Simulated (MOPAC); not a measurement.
Settings test, MOPAC on TiO₂

Simulated with MOPAC 23.2.5. This is a test of settings. The cell was built from a prototype and was relaxed with r2SCAN in plane waves (unnamed code). Not every such cell is a known phase. All runs are without spin polarisation.

It is cubic, Fm-3m (No. 225); conventional cell a = 4.794 Å, 9.18 Å³ an atom. Ti is surrounded by 8 O at 2.08 Å; O is surrounded by 4 Ti at 2.08 Å.

The base run uses PM7 on a cluster of 96 atoms.

```
PM7 1SCF GRADIENTS AUX(PRECISION=6) THREADS=1
crystal as a cluster of 2x2x2 conventional cells

Ti 4.793655 1 0.000000 1 0.000000 1
O 5.992068 1 1.198414 1 1.198414 1
O 8.388895 1 3.595241 1 3.595241 1
Ti 7.190482 1 2.396827 1 0.000000 1
O 8.388895 1 3.595241 1 1.198414 1
O 1.198414 1 5.992068 1 3.595241 1
Ti 7.190482 1 0.000000 1 2.396827 1
O 8.388895 1 1.198414 1 3.595241 1
O 1.198414 1 3.595241 1 5.992068 1
Ti 0.000000 1 0.000000 1 0.000000 1
O 1.198414 1 1.198414 1 1.198414 1
O 3.595241 1 3.595241 1 3.595241 1
Ti 2.396827 1 2.396827 1 0.000000 1
O 3.595241 1 3.595241 1 1.198414 1
O 5.992068 1 5.992068 1 3.595241 1
Ti 4.793655 1 4.793655 1 0.000000 1
O 5.992068 1 5.992068 1 1.198414 1
O 8.388895 1 8.388895 1 3.595241 1
Ti 7.190482 1 7.190482 1 0.000000 1
O 8.388895 1 8.388895 1 1.198414 1
O 1.198414 1 1.198414 1 3.595241 1
Ti 2.396827 1 0.000000 1 2.396827 1
O 3.595241 1 1.198414 1 3.595241 1
[... 59 lines left out ...]
O 3.595241 1 8.388895 1 5.992068 1
O 5.992068 1 1.198414 1 8.388895 1
Ti 0.000000 1 2.396827 1 7.190482 1
O 1.198414 1 3.595241 1 8.388895 1
O 3.595241 1 5.992068 1 1.198414 1
Ti 2.396827 1 4.793655 1 7.190482 1
O 3.595241 1 5.992068 1 8.388895 1
O 5.992068 1 8.388895 1 1.198414 1
Ti 4.793655 1 7.190482 1 7.190482 1
O 5.992068 1 8.388895 1 8.388895 1
O 8.388895 1 1.198414 1 1.198414 1
Ti 0.000000 1 7.190482 1 7.190482 1
O 1.198414 1 8.388895 1 8.388895 1
O 3.595241 1 1.198414 1 1.198414 1
Tv 9.587309 1 0.000000 1 0.000000 1
Tv 0.000000 1 9.587309 1 0.000000 1
Tv 0.000000 1 0.000000 1 9.587309 1
```

Command: `mopac run.mop`. It took 79 s on 1 thread of Arm Neoverse N1 (shared host), peak memory 0.078 GiB.

It converged with a gap of 6.83 eV. MOPAC's gap is a Hartree-Fock orbital gap, usually far wider than a measured one, and its energy is the heat of formation.

Each further run moved one setting: method (Hamiltonian); CUTOFP (reach of the lattice sums in Å); ITRY (limit on SCF cycles); cluster (size of the cluster in conventional cells). Changes are from the base run, which isn't itself converged in every setting; energies of another Hamiltonian, functional, basis or charge aren't compared.

```csv
setting,how it ended,gap change (eV),energy change (meV/atom),time (s)
method = AM1,refused,–,–,0.06
method = PM6-ORG,refused,–,–,0.06
CUTOFP = 40,refused,–,–,0.06
method = PM3,refused,–,–,0.06
ITRY = 3 (poor on purpose),not converged,–,–,5.2
cluster = 1x1x1 (poor on purpose),refused,–,–,0.06
```

With method = AM1 nothing was computed: the Hamiltonian has no parameters for an element here. With method = PM6-ORG nothing was computed: the Hamiltonian has no parameters for an element here. With method = PM3 nothing was computed: the Hamiltonian has no parameters for an element here. With ITRY = 3 the cycle ended unconverged. With cluster = 1x1x1 nothing was computed: the program refuses so small a cluster.

The end of the log, shortened, for method = AM1:

```
    NO.       ATOM           X           Y           Z
  O: (AM1): M.J.S. DEWAR ET AL, J. AM. CHEM. SOC. 107 3902-3909 (1985)
 DATA ARE NOT AVAILABLE FOR ELEMENT NO. 22
          SOME ELEMENTS HAVE BEEN SPECIFIED FOR WHICH
          NO PARAMETERS ARE AVAILABLE.  CALCULATION STOPPED.
          Parameters for some elements are missing
           Empirical Formula: O64 Ti32  =    96 atoms
 *     Error and normal termination messages reported in this calculation     *
 * Parameters for some elements are missing                                   *
 * JOB ENDED NORMALLY                                                         *
 TOTAL JOB TIME:             0.01 SECONDS
 == MOPAC DONE ==
```
